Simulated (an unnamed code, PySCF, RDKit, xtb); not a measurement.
# Isomers of B2H2Cl2O2F2, a sample narrowed down, part 2 of 2

A sample of isomers of B2H2Cl2O2F2 is drawn. Aim: find which of them has the lowest free energy at 298.15 K, then its properties. The sample is small against all isomers, and the most stable one of this formula need not be in it. One structure proposed beforehand is put among the starts (marked given), to see whether the search confirms or beats it.

xtb, the unnamed code and PySCF; isolated molecules.

**11. c265b at MP2/def2-TZVPP**

Input file input.yaml:

```yaml
crystal:
  periodic: [false, false, false]
  atoms:
    - symbol: B
      position_ang: [-0.865221, -0.336633, 1.899348]
    - symbol: B
      position_ang: [-1.759128, 0.515009, -0.312495]
    - symbol: Cl
      position_ang: [-0.180225, 0.932877, -1.090493]
    - symbol: Cl
      position_ang: [-3.186904, 0.688525, -1.306519]
    - symbol: F
      position_ang: [-1.299198, -0.296275, 3.170422]
    - symbol: F
      position_ang: [-0.216854, -1.473392, 1.536517]
    - symbol: O
      position_ang: [0.344851, 0.816742, 1.873049]
    - symbol: O
      position_ang: [-1.810270, 0.132232, 0.941286]
    - symbol: H
      position_ang: [0.575024, 0.980106, 0.931576]
    - symbol: H
      position_ang: [1.131091, 0.461043, 2.312115]
basis:
  gaussian: {orbitals: def2-TZVPP}
correlation: {method: mp2, frozen_orbitals: {O: 1, B: 1, F: 1, Cl: 5, H: 0}}
```

The run is started by

```sh
$ dft run input.yaml --threads 2 --pin off --max-ram 6090MiB --events-out events.jsonl --progress --plain --runs-dir runs
```

Log, shortened:

```text
Warning: RAYON_NUM_THREADS=2 ignored (pool sized by the plan → 2); use --threads N
Functional definition: HF
  name "HF"
[...]
1888 factors; integrals over basis functions are off by at most 1.1e-3 eV
[...]
mean field -35882.84045234 eV, -1318.6700643607 hartree, gradient 4.7e-6 eV, S^2 0.000000; 0 other end points of the search recorded, 0 dependent functions left out
16 core orbitals not correlated: weight in the atoms' cores, before any rotation towards them, 1.000 or more for the frozen orbitals, at most 0.000 for the correlated occupied ones
reference -35882.84045234 eV, -1318.6700643607 hartree; 24, 24 occupied and 258, 258 virtual orbitals, 1888 factors
second order -42.25586554 eV of doubles, -0.00000000 eV of singles
Total energy: -35925.09631788 eV, -1320.2229387771 hartree
```

It took 13 s on 2 threads of Arm Neoverse V1, shared host; peak memory 0.94 GiB.

**12. c913a at CCSD(T)/def2-SVP**

Input file input.yaml:

```yaml
crystal:
  periodic: [false, false, false]
  atoms:
    - {symbol: B, position_ang: [-0.946898, 0.402038, 0.364724]}
    - {symbol: B, position_ang: [1.087253, -0.218818, -0.182762]}
    - {symbol: Cl, position_ang: [-1.453171, 1.658308, 1.523839]}
    - {symbol: Cl, position_ang: [1.220694, -1.542388, -1.409601]}
    - {symbol: F, position_ang: [-1.927796, -0.268637, -0.271894]}
    - {symbol: F, position_ang: [2.230911, 0.271575, 0.288815]}
    - {symbol: O, position_ang: [0.121068, 0.891602, -0.640358]}
    - {symbol: O, position_ang: [0.098536, -0.578990, 0.943622]}
    - {symbol: H, position_ang: [-0.155790, 0.835926, -1.565724]}
    - {symbol: H, position_ang: [-0.191607, -1.501916, 0.952338]}
basis:
  gaussian: {orbitals: def2-SVP}
correlation: {method: ccsd_t, frozen_orbitals: {O: 1, B: 1, F: 1, Cl: 5, H: 0}}
```

The run is started by

```sh
$ dft run input.yaml --threads 2 --pin off --max-ram 6090MiB --events-out events.jsonl --progress --plain --runs-dir runs
```

Log, shortened:

```text
Warning: RAYON_NUM_THREADS=2 ignored (pool sized by the plan → 2); use --threads N
[... 2 set-up lines as earlier in the session ...]
[...]
1214 factors; integrals over basis functions are off by at most 1.4e-3 eV
[...]
mean field -35860.83627240 eV, -1317.8614256628 hartree, gradient 2.8e-6 eV, S^2 0.000000; 0 other end points of the search recorded, 0 dependent functions left out
16 core orbitals not correlated: weight in the atoms' cores, before any rotation towards them, 1.000 or more for the frozen orbitals, at most 0.000 for the correlated occupied ones
reference -35860.83627240 eV, -1317.8614256628 hartree; 24, 24 occupied and 90, 90 virtual orbitals, 1214 factors
second order -32.17751310 eV of doubles, -0.00000000 eV of singles
cycle   1  -32.46412366 eV  change   -2.9e-1 eV  update   1.1e-1
[...]
cycle   9  -33.20482014 eV  change    1.6e-6 eV  update   7.0e-6
perturbative correction -0.72343041 eV, -0.0265855772 hartree
Total energy: -35894.76452295 eV, -1319.1082658730 hartree
```

Wall time 43 s (2 threads of Arm Neoverse V1, shared host); peak memory 0.88 GiB.

**13. Free energies and the winner**

Energies in kcal/mol from c265b; G adds the thermal terms to the CCSD(T)/def2-SVP + MP2/def2-TZVPP - MP2/def2-SVP energy. The columns left of the relaxed level are at the tight-binding geometries.

| label | SMILES | spin | GFN2-xTB | HF/STO-3G | r2SCAN-D4/def2-SVP | PBE0-D4/def2-SVP | HF/def2-SVP | MP2/def2-SVP | CCSD(T)/def2-SVP + MP2/def2-TZVPP - MP2/def2-SVP | G | share at equilibrium | T1 |
| --- | --- | --- | --- | --- | --- | --- | --- | --- | --- | --- | --- | --- |
| c265b | [OH2+][B-](F)(F)[O+]=[B-](Cl)Cl | singlet | 0.0 | 0.0 | 0.0 | 0.0 | 0.0 | 0.0 | 0.0 | 0.0 | 84.0 % | 0.012 |
| c987d | [OH+]=[B-](F)[OH+][B-](F)(Cl)Cl | singlet | 5.4 | -6.1 | 1.0 | 0.9 | 1.5 | 1.8 | 1.9 | 1.4 | 8.0 % | 0.012 |
| c676c | [OH2+][B@-](F)(Cl)/[O+]=[B-](/F)Cl | singlet | 4.2 | -10.4 | 0.8 | 0.6 | 2.2 | 2.0 | 1.6 | 1.6 | 6.0 % | 0.012 |
| c913a | F[B@-]1(Cl)[OH+][B@-](F)(Cl)[OH+]1 | singlet | 14.9 | -28.8 | 0.7 | 0.5 | 6.0 | 1.9 | 1.9 | 2.2 | 2.1 % | 0.011 |

Lowest found: c265b, `[OH2+][B-](F)(F)[O+]=[B-](Cl)Cl`, a singlet. Bond lengths: B2–Cl3 1.809 Å, B2–Cl4 1.748 Å, B1–F5 1.344 Å, B1–F6 1.358 Å, B1–O7 1.672 Å, B1–O8 1.425 Å, B2–O8 1.312 Å, O7–H9 0.983 Å, O7–H10 0.968 Å. Some angles: Cl3–B2–Cl4 116.4°, Cl3–B2–O8 120.8°, Cl4–B2–O8 122.7°, F5–B1–F6 115.6°, F5–B1–O7 103.2°, F5–B1–O8 114.3°, F6–B1–O7 103.2°, F6–B1–O8 114.4°, O7–B1–O8 104.0°, B1–O8–B2 135.5°.

```xyz
10

B    -0.8652   -0.3366    1.8993
B    -1.7591    0.5150   -0.3125
Cl   -0.1802    0.9329   -1.0905
Cl   -3.1869    0.6885   -1.3065
F    -1.2992   -0.2963    3.1704
F    -0.2169   -1.4734    1.5365
O     0.3449    0.8167    1.8730
O    -1.8103    0.1322    0.9413
H     0.5750    0.9801    0.9316
H     1.1311    0.4610    2.3121
```

**14. Density, orbitals and dipole (PBE0/def2-SVPD)**

Input file input.yaml:

```yaml
crystal:
  periodic: [false, false, false]
  atoms:
    - {symbol: B, position_ang: [-0.865221, -0.336633, 1.899348]}
    - {symbol: B, position_ang: [-1.759128, 0.515009, -0.312495]}
    - {symbol: Cl, position_ang: [-0.180225, 0.932877, -1.090493]}
    - {symbol: Cl, position_ang: [-3.186904, 0.688525, -1.306519]}
    - {symbol: F, position_ang: [-1.299198, -0.296275, 3.170422]}
    - {symbol: F, position_ang: [-0.216854, -1.473392, 1.536517]}
    - {symbol: O, position_ang: [0.344851, 0.816742, 1.873049]}
    - {symbol: O, position_ang: [-1.810270, 0.132232, 0.941286]}
    - {symbol: H, position_ang: [0.575024, 0.980106, 0.931576]}
    - {symbol: H, position_ang: [1.131091, 0.461043, 2.312115]}
basis:
  gaussian:
    orbitals: def2-SVPD
output: {forces: true, orbitals: {seedname: orbitals}}
hamiltonian:
  xc: {name: PBE0}
```

The run is started by

```sh
$ dft run input.yaml --threads 2 --pin off --max-ram 6090MiB --events-out events.jsonl --progress --plain --runs-dir runs
```

Log, shortened:

```text
Warning: RAYON_NUM_THREADS=2 ignored (pool sized by the plan → 2); use --threads N
[... 2 set-up lines as earlier in the session ...]
[...]
1758 factors; their error is unknown
[...]
mean field -35932.61089171 eV, -1320.4990942718 hartree, gradient 3.4e-5 eV, S^2 0.000000; 0 other end points of the search recorded, 0 dependent functions left out
[...]
reference -35932.61093475 eV, -1320.4990958534 hartree; 40, 40 occupied and 162, 162 virtual orbitals, 1758 factors
[...]
Atom 5 at    -0.216854    -1.473392     1.536517 Å, force     0.114940    -0.234718    -0.040831 eV/Å
Atom 6 at     0.344851     0.816742     1.873049 Å, force     0.161238    -0.081591    -0.050953 eV/Å
Atom 7 at    -1.810270     0.132232     0.941286 Å, force    -0.030485    -0.045238     0.049537 eV/Å
Atom 8 at     0.575024     0.980106     0.931576 Å, force    -0.031007     0.011861     0.066042 eV/Å
Atom 9 at     1.131091     0.461043     2.312115 Å, force    -0.066866     0.058907     0.012655 eV/Å
Dipole moment:     0.758944     0.361113    -0.054565 e Å
```

Run time: 11 s. Hardware: 2 threads of Arm Neoverse V1, shared host; peak memory 0.75 GiB.

**15. Electronic excitations (TD-CAM-B3LYP/def2-SVPD)**

An in-house driver calls PySCF's response routines at TD-CAM-B3LYP/def2-SVPD; it has no typed input.

Log:

```text
coarse grid: 11008 points
cycle   1  E = -1320.7798816646  dE =  1.206e+00  |g| = 9.893e-01  |ddm| = 5.064e+00
cycle   2  E = -1320.7367237115  dE =  4.316e-02  |g| = 1.174e+00  |ddm| = 3.216e+00
cycle   3  E = -1320.9683665920  dE = -2.316e-01  |g| = 8.903e-02  |ddm| = 1.404e+00
cycle   4  E = -1320.9696045427  dE = -1.238e-03  |g| = 4.836e-02  |ddm| = 2.058e-01
cycle   5  E = -1320.9700234757  dE = -4.189e-04  |g| = 1.127e-02  |ddm| = 5.600e-02
cycle   6  E = -1320.9700463287  dE = -2.285e-05  |g| = 2.143e-03  |ddm| = 1.964e-02
cycle   7  E = -1320.9700472349  dE = -9.062e-07  |g| = 6.708e-04  |ddm| = 4.057e-03
final grid: 102280 points
cycle   8  E = -1321.1250263923  dE = -5.900e-05  |g| = 2.933e-03  |ddm| = 1.012e-01
cycle   9  E = -1321.1250275115  dE = -1.119e-06  |g| = 2.236e-03  |ddm| = 9.105e-03
cycle  10  E = -1321.1250283299  dE = -8.184e-07  |g| = 5.473e-04  |ddm| = 3.064e-03
cycle  11  E = -1321.1250283797  dE = -4.987e-08  |g| = 1.717e-04  |ddm| = 8.629e-04
cycle  12  E = -1321.1250283858  dE = -6.029e-09  |g| = 4.294e-05  |ddm| = 2.747e-04
cycle  13  E = -1321.1250283861  dE = -3.495e-10  |g| = 1.661e-05  |ddm| = 7.563e-05
converged SCF energy = -1321.1250283861

Static polarisability (au): isotropic 65.011, principal 50.708 66.469 77.855

Singlet excitations
state   eV       nm        f      main configurations
  1   7.1218    174.1   0.00004   H->L+1 0.93
  2   7.8988    157.0   0.00128   H-3->L+1 0.82
  3   8.0054    154.9   0.11129   H-1->L+1 0.79
  4   8.2441    150.4   0.09675   H->L 0.54, H->L+2 0.21
  5   8.3211    149.0   0.03915   H-4->L+1 0.50, H-2->L+1 0.37
  6   8.4519    146.7   0.03809   H-4->L+1 0.32, H-2->L+1 0.31, H-2->L 0.10
  7   8.6002    144.2   0.00030   H-1->L 0.40, H-1->L+2 0.25, H-2->L 0.12
  8   8.8273    140.5   0.04337   H-2->L 0.49, H-1->L+2 0.11, H->L+2 0.10

Triplet excitations (Tamm-Dancoff, eV): 6.9593 7.0757 7.5126
```

The roots found:

| excited state | energy (eV) | strength |
| --- | --- | --- |
| 1 | 7.122 | 0.0000 |
| 2 | 7.899 | 0.0013 |
| 3 | 8.005 | 0.1113 |
| 4 | 8.244 | 0.0968 |
| 5 | 8.321 | 0.0391 |
| 6 | 8.452 | 0.0381 |
| 7 | 8.600 | 0.0003 |
| 8 | 8.827 | 0.0434 |

**16. NMR shieldings (GIAO PBE0/pcSseg-1)**

An in-house driver calls PySCF's response routines at GIAO PBE0/pcSseg-1; it has no typed input.

Log:

```text
coarse grid: 11008 points
cycle   1  E = -1320.7413631440  dE =  1.157e+00  |g| = 9.801e-01  |ddm| = 2.754e+00
cycle   2  E = -1320.6003476798  dE =  1.410e-01  |g| = 1.364e+00  |ddm| = 1.232e+00
cycle   3  E = -1320.9016416112  dE = -3.013e-01  |g| = 1.425e-01  |ddm| = 7.478e-01
cycle   4  E = -1320.9051356811  dE = -3.494e-03  |g| = 5.336e-02  |ddm| = 1.171e-01
cycle   5  E = -1320.9055580754  dE = -4.224e-04  |g| = 1.140e-02  |ddm| = 2.996e-02
cycle   6  E = -1320.9055818584  dE = -2.378e-05  |g| = 2.003e-03  |ddm| = 1.029e-02
cycle   7  E = -1320.9055824364  dE = -5.780e-07  |g| = 8.402e-04  |ddm| = 1.569e-03
final grid: 102280 points
cycle   8  E = -1320.9748038556  dE = -6.712e-05  |g| = 9.184e-03  |ddm| = 1.774e-02
cycle   9  E = -1320.9747884842  dE =  1.537e-05  |g| = 1.312e-02  |ddm| = 1.056e-02
cycle  10  E = -1320.9748166693  dE = -2.819e-05  |g| = 1.029e-03  |ddm| = 6.793e-03
cycle  11  E = -1320.9748168281  dE = -1.589e-07  |g| = 4.608e-04  |ddm| = 9.113e-04
cycle  12  E = -1320.9748168683  dE = -4.015e-08  |g| = 7.816e-05  |ddm| = 3.129e-04
cycle  13  E = -1320.9748168692  dE = -9.429e-10  |g| = 2.614e-05  |ddm| = 5.998e-05
converged SCF energy = -1320.9748168692

GIAO shielding tensors (ppm)
atom      isotropic    diamagn.    paramagn.     s11        s22        s33       span
  0 B      101.386     189.123     -87.737     88.519    100.043    115.595     27.076
  1 B       71.772     193.736    -121.964     51.241     78.170     85.905     34.664
  2 Cl     776.617    1150.627    -374.011    589.840    785.525    954.485    364.645
  3 Cl     767.995    1146.439    -378.444    554.230    808.748    941.008    386.777
  4 F      327.103     463.424    -136.321    272.311    338.626    370.373     98.062
  5 F      321.693     473.210    -151.517    270.086    328.931    366.063     95.977
  6 O      254.781     390.453    -135.672    229.218    261.071    274.055     44.837
  7 O      123.284     392.478    -269.194     14.549    114.724    240.580    226.031
  8 H       24.237      31.232      -6.995     11.649     19.741     41.320     29.671
  9 H       27.930      29.982      -2.052     20.967     22.706     40.117     19.150
```

Isotropic shieldings, averaged over atoms that the bond graph makes equivalent (absolute, not shifts):

| atoms | shielding (ppm) |
| --- | --- |
| B1 | 101.4 |
| B2 | 71.8 |
| Cl3, Cl4 | 772.3 |
| F5, F6 | 324.4 |
| O7 | 254.8 |
| O8 | 123.3 |
| H9, H10 | 26.08 |

**17. The cation at the same geometry (PBE0/def2-SVPD)**

input.yaml: that of step 14 with these lines changed.

```diff
@@ -16,3 +16,6 @@
     orbitals: def2-SVPD
-output: {forces: true, orbitals: {seedname: orbitals}}
+total_charge: 1
+magnetization:
+  spin_polarized: true
+  initial_magnetization: 1
 hamiltonian:
```

The run is started by

```sh
$ dft run input.yaml --threads 2 --pin off --max-ram 6090MiB --events-out events.jsonl --progress --plain --runs-dir runs
```

Log, shortened:

```text
Warning: RAYON_NUM_THREADS=2 ignored (pool sized by the plan → 2); use --threads N
[... 2 set-up lines as earlier in the session ...]
[...]
1758 factors; their error is unknown
[...]
mean field -35920.96294343 eV, -1320.0710400681 hartree, gradient 1.5e-5 eV, S^2 0.754171; 9 other end points of the search recorded, 0 dependent functions left out
reference -35920.96299181 eV, -1320.0710418459 hartree; 40, 39 occupied and 162, 163 virtual orbitals, 1758 factors
Total energy: -35920.96299181 eV, -1320.0710418459 hartree
```

Wall time 57 s (2 threads of Arm Neoverse V1, shared host); peak memory 1.2 GiB.

Difference from the parent: 11.65 eV.

**18. The anion at the same geometry (PBE0/def2-SVPD)**

input.yaml: that of step 17 with these lines changed.

```diff
@@ -14,9 +14,6 @@
 basis:
-  gaussian:
-    orbitals: def2-SVPD
-total_charge: 1
-magnetization:
-  spin_polarized: true
-  initial_magnetization: 1
-hamiltonian:
-  xc: {name: PBE0}
+  gaussian: {orbitals: def2-SVPD}
+total_charge: -1
+magnetization: {spin_polarized: true, initial_magnetization: 1}
+hamiltonian: {xc: pbe0}
+scf: {lower_state_search: "off"}
```

The run is started by

```sh
$ dft run input.yaml --threads 2 --pin off --max-ram 6090MiB --events-out events.jsonl --progress --plain --runs-dir runs
```

Log, shortened:

```text
Warning: RAYON_NUM_THREADS=2 ignored (pool sized by the plan → 2); use --threads N
[... 2 set-up lines as earlier in the session ...]
[...]
1758 factors; their error is unknown
[...]
mean field -35932.12175648 eV, -1320.4811188838 hartree, gradient 6.2e-6 eV, S^2 0.750951; 0 other end points of the search recorded, 0 dependent functions left out
reference -35932.12179162 eV, -1320.4811201752 hartree; 41, 40 occupied and 161, 162 virtual orbitals, 1758 factors
Total energy: -35932.12179162 eV, -1320.4811201752 hartree
Checks for a lower state left out: stability, starts, cluster_reference, orbital_swaps, neighbouring_geometries, increment
```

Wall time 15 s (2 threads of Arm Neoverse V1, shared host); peak memory 0.85 GiB.

Parent less the species with the added electron: -0.49 eV. In this basis the extra electron isn't bound at this geometry, so the number hangs on the basis; a diffuse state bound by the dipole can't be described by it.

**19. The triplet at the same geometry (PBE0/def2-SVPD)**

input.yaml: that of step 18 with these lines changed.

```diff
@@ -14,6 +14,8 @@
 basis:
-  gaussian: {orbitals: def2-SVPD}
-total_charge: -1
-magnetization: {spin_polarized: true, initial_magnetization: 1}
-hamiltonian: {xc: pbe0}
-scf: {lower_state_search: "off"}
+  gaussian:
+    orbitals: def2-SVPD
+magnetization:
+  spin_polarized: true
+  initial_magnetization: 2
+hamiltonian:
+  xc: {name: PBE0}
```

The run is started by

```sh
$ dft run input.yaml --threads 2 --pin off --max-ram 6090MiB --events-out events.jsonl --progress --plain --runs-dir runs
```

Log, shortened:

```text
Warning: RAYON_NUM_THREADS=2 ignored (pool sized by the plan → 2); use --threads N
[... 2 set-up lines as earlier in the session ...]
[...]
1758 factors; their error is unknown
[...]
mean field -35925.75944046 eV, -1320.2473080824 hartree, gradient 6.4e-6 eV, S^2 2.007733; 6 other end points of the search recorded, 0 dependent functions left out
reference -35925.75948431 eV, -1320.2473096940 hartree; 41, 39 occupied and 161, 163 virtual orbitals, 1758 factors
Total energy: -35925.75948431 eV, -1320.2473096940 hartree
```

Run time: 64 s. Hardware: 2 threads of Arm Neoverse V1, shared host; peak memory 1.4 GiB.

It lies 6.85 eV above the singlet.

**20. Results**

This closing draws on all 2 parts.

```
                                           quantity                                                                                                                              value
                             lowest structure found                                                                                           [OH2+][B-](F)(F)[O+]=[B-](Cl)Cl, singlet
                                      next finalist                                                                 [OH+]=[B-](F)[OH+][B-](F)(Cl)Cl, singlet, 1.4 kcal/mol higher in G
          share at equilibrium, among the finalists                                                                                                                             84.0 %
                                             funnel  33 starts, 28 minima at GFN2-xTB from these starts (32 with those found later), 15 screening runs, 1 rescued, 4 relaxed, 4 ranked
                     dipole moment (PBE0/def2-SVPD)                                                                                                                             4.05 D
                       HOMO energy (PBE0/def2-SVPD)                                                                                                                           -9.39 eV
                       LUMO energy (PBE0/def2-SVPD)                                                                                                                           -0.81 eV
                     HOMO–LUMO gap (PBE0/def2-SVPD)                                                                                                                            8.59 eV
         lowest excitation (TD-CAM-B3LYP/def2-SVPD)                                                                                                                7.12 eV (f = 0.000)
       strongest of the states computed, same level                                                                                                                8.01 eV (f = 0.111)
lowest triplet excitation, same level, Tamm-Dancoff                                                                                                                            6.96 eV
                         vertical ionisation energy                                                                                                                           11.65 eV
                         vertical electron affinity                                                                                 -0.49 eV (unbound: the value depends on the basis)
                      vertical triplet less singlet                                                                                                                           +6.85 eV
```

**Reading.** The search ends on `[OH2+][B-](F)(F)[O+]=[B-](Cl)Cl`. Its margin of 1.4 kcal/mol is inside the likely error of CCSD(T)/def2-SVP + MP2/def2-TZVPP - MP2/def2-SVP with harmonic terms (about 1.5 kcal/mol), so the order of the first two is not settled. With 8 minima in the window unscreened, the next finalist need not be the second lowest, and margin and share hold for the finalists alone. GFN2-xTB, r2SCAN-D4/def2-SVP, PBE0-D4/def2-SVP, HF/def2-SVP and MP2/def2-SVP already put its bonding pattern lowest among the structures in one piece; HF/STO-3G favours the singlet F[B@-]1(Cl)[OH+][B@-](F)(Cl)[OH+]1. 8 minima inside the window were never screened. A loose complex, Cl.OB(Cl)OB(F)F, lay -1.4 kcal/mol from the best structure in one piece at the screening level; it was neither relaxed nor ranked, and may be the true minimum. The winner is a donor-acceptor adduct; its parts set free weren't ranked, and entropy favours them in the gas. The search beats the structure proposed beforehand. The search is not exhaustive (a finite list of starts, one conformer a finalist), so a lower isomer can't be ruled out. Only 12 drawn patterns were tried, so whole families of isomers are missing, and the result ranks only the part of this sample that was screened. The lowest isomer need not be the one that is made and kept in a bottle, which depends on barriers.
